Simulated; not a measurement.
# ThS2 (CdCl2 type): a single-point run

Wanted: a converged single-point run for ThS2 (CdCl2 type), and a check of what comes out. The structure is shown as the input types it.

Method: DFT PBEsol, scalar-relativistic, plane waves, PAW, computed with an electronic-structure code.

5 further runs of the same task are left out: 1 that didn't finish, 4 set aside as unsound or not needed.

## 1. The calculation

input.yaml

```yaml
crystal:
  lattice:
    - [2.098600190789, 1.21162738504, 7.548094629605]
    - [-2.098600190789, 1.21162738504, 7.548094629605]
    - [0.0, -2.42325477018, 7.548094629589]
  atoms:
    - { symbol: THx, position: [0.0, 0.0, 0.0] }
    - { symbol: S, position: [0.2741995503, 0.2741995503, 0.2741995503] }
    - { symbol: S, position: [0.7258004497, 0.7258004497, 0.7258004497] }
basis:
  ecutwfc: 420
  ecutrho_ratio: 4
kpoints:
  mp_grid: { grid: [6, 6, 6] }
hamiltonian:
  xc: pbesol
scf:
  occupations: { method: gaussian, width: 0.05 }
  max_iter: 60
output:
  forces: true
  stress: true
```

The run is started by

```bash
$ dft run input.yaml --threads 4 --pin off --max-ram 4096MiB --backend cpu --events-out ev --progress --plain --runs-dir out
```

Output:

```text
Error: YAML parse error: error: line 7 column 17: `THx` is not an element symbol (H … Og, case-exact)
 --> <input>:7:17
  |
5 |     - [0.0, -2.42325477018, 7.548094629589]
6 |   atoms:
7 |     - { symbol: THx, position: [0.0, 0.0, 0.0] }
  |                 ^ `THx` is not an element symbol (H … Og, case-exact)
8 |     - { symbol: S, position: [0.2741995503, 0.2741995503, 0.2741995503] }
9 |     - { symbol: S, position: [0.7258004497, 0.7258004497, 0.7258004497] }
  |
```

Wall time 0.03 s (4 threads of Arm Neoverse N1, shared host); peak memory 0.02 GiB.

## 2. Diagnosis

Nothing was computed: the input was turned down at the start. It says: «line 7 column 17: `THx` is not an element symbol (H … Og, case-exact)»

The element symbol can't be resolved, so no basis or potential can be found for that atom.

What to do: write the element's symbol correctly.

## 3. The mended run

Other changes include scf.max_iter, kpoints.band_path, scf.n_extra_bands, output requests.

input.yaml

```yaml
crystal:
  lattice:
    - [2.0986001908, 1.211627385, 7.5480946296]
    - [-2.0986001908, 1.211627385, 7.5480946296]
    - [0.0, -2.4232547702, 7.5480946296]
  atoms:
    - { symbol: Th, position: [0.0, 0.0, 0.0] }
    - { symbol: S, position: [0.2741995503, 0.2741995503, 0.2741995503] }
    - { symbol: S, position: [0.7258004497, 0.7258004497, 0.7258004497] }
basis:
  ecutwfc: 420
  ecutrho_ratio: 4
kpoints:
  mp_grid: { grid: [6, 6, 6] }
  band_path:
    path:
      - [[0.0, 0.0, 0.0], [0.5, 0.5, 0.5], [0.81615535, 0.18384465, 0.5]]
      - [[0.5, -0.18384465, 0.18384465], [0.5, 0.0, 0.0], [0.0, 0.0, 0.0], [0.34192233, -0.34192233, 0.0]]
      - [[0.65807767, 0.0, 0.34192233], [0.5, 0.0, 0.5], [0.0, 0.0, 0.0]]
    npoints: 14
hamiltonian:
  xc: pbesol
scf:
  occupations: { method: gaussian, width: 0.05 }
  n_extra_bands: 13
output:
  forces: true
  stress: true
  eigenvalues: true
  populations: true
  hubbard: { sites: [{ species: Th, l: f }] }
  dos: { projected: true, de: 0.02, nscf_kmesh: { grid: [9, 9, 9] } }
  bader: false
  write_density: true
  write_potential: true
  elf: true
  volumetric_format: npy
```

The run is started by

```bash
$ dft run input.yaml --threads 4 --pin off --max-ram 4096MiB --backend cpu --events-out ev --progress --plain --runs-dir out
```

The main lines of its log:

```text
[...]
Basis set: ecut = 420 eV, 2215 PW (Γ), FFT grids on a1−a2, a2, −a2+a3, exchange–correlation on 60×108×60 points (8 copies of the dense FFT grid, shifted against one another)
[...]
k-points: 32 of 216
[...]
SCF iter   1: F=—  HF=-14831.456715 eV  |F-HF|=—  |Δ(HF+E_count)|=         —  Δρ=4.44e-3  dr2=4.55e-2  ethr=1.77e-3  ⟨swp⟩=6.1  Hψ=3966  notcnv=0  defer=21
preconditioner: auto → Resta (q_TF=auto, 2.101 Å⁻¹)  ε∞=2.8  [insulator: Δε(μ)=2.960 eV  Ē_g=11.942 eV  σ=0.050 eV  W_gap=1.00  n_scr=22 (ndim 8)  ℏωp=16.2 eV  f_vac=0.259  D(μ)=0.00/eV (n_scr^D=0)  ε∞_Penn≈2.8]
SCF iter   2: F=—  HF=-14831.447311 eV  |F-HF|=—  |Δ(HF+E_count)|=   9.40e-3  Δρ=1.53e-3  dr2=2.40e-3  ethr=1.89e-4  ⟨swp⟩=2.8  Hψ=1546  notcnv=0  defer=172
[...]
SCF iter   5: F=—  HF=-14831.447576 eV  |F-HF|=—  |Δ(HF+E_count)|=   9.45e-6  Δρ=4.47e-5  dr2=3.38e-6  ethr=2.75e-7  ⟨swp⟩=2.5  Hψ=905  notcnv=0  defer=172
SCF iter   6: F=-14831.447579 eV  HF=-14831.447579 eV  |F-HF|=2.11e-7  |Δ(HF+E_count)|=   2.49e-6  Δρ=7.20e-6  dr2=9.84e-8  ethr=4.17e-10  ⟨swp⟩=14.8  Hψ=6257  notcnv=0
[...]
SCF converged after 6 iterations
Free energy (F): -14831.447579 eV
[...]
E sigma→0 (E₀):  -14831.447579 eV
Fermi energy:    4.386303 eV
[...]
  P = ⅓ Tr σ = -0.0034 GPa (-0.034 kbar)
[...]
```

It took 9.4 s on 4 threads of Arm Neoverse N1, shared host; peak memory 0.47 GiB.

## 4. Results

| quantity | value |
| --- | --- |
| first try | refused |
| cause | no such element symbol |
| second try | converged, 6 SCF cycles |
| energy (zero set by the potentials) | -14831.4476 eV |
| pressure | 0.00 GPa |
| gap on the mesh | 3.04 eV |
| largest force | 0.004 eV/Å |

What this shows: With the input mended the run converges in 6 SCF cycles. The largest force in the second run is 0.004 eV/Å, so the atoms are close to their relaxed places. The gap of the reference lacks spin-orbit coupling, though the cell holds Th.
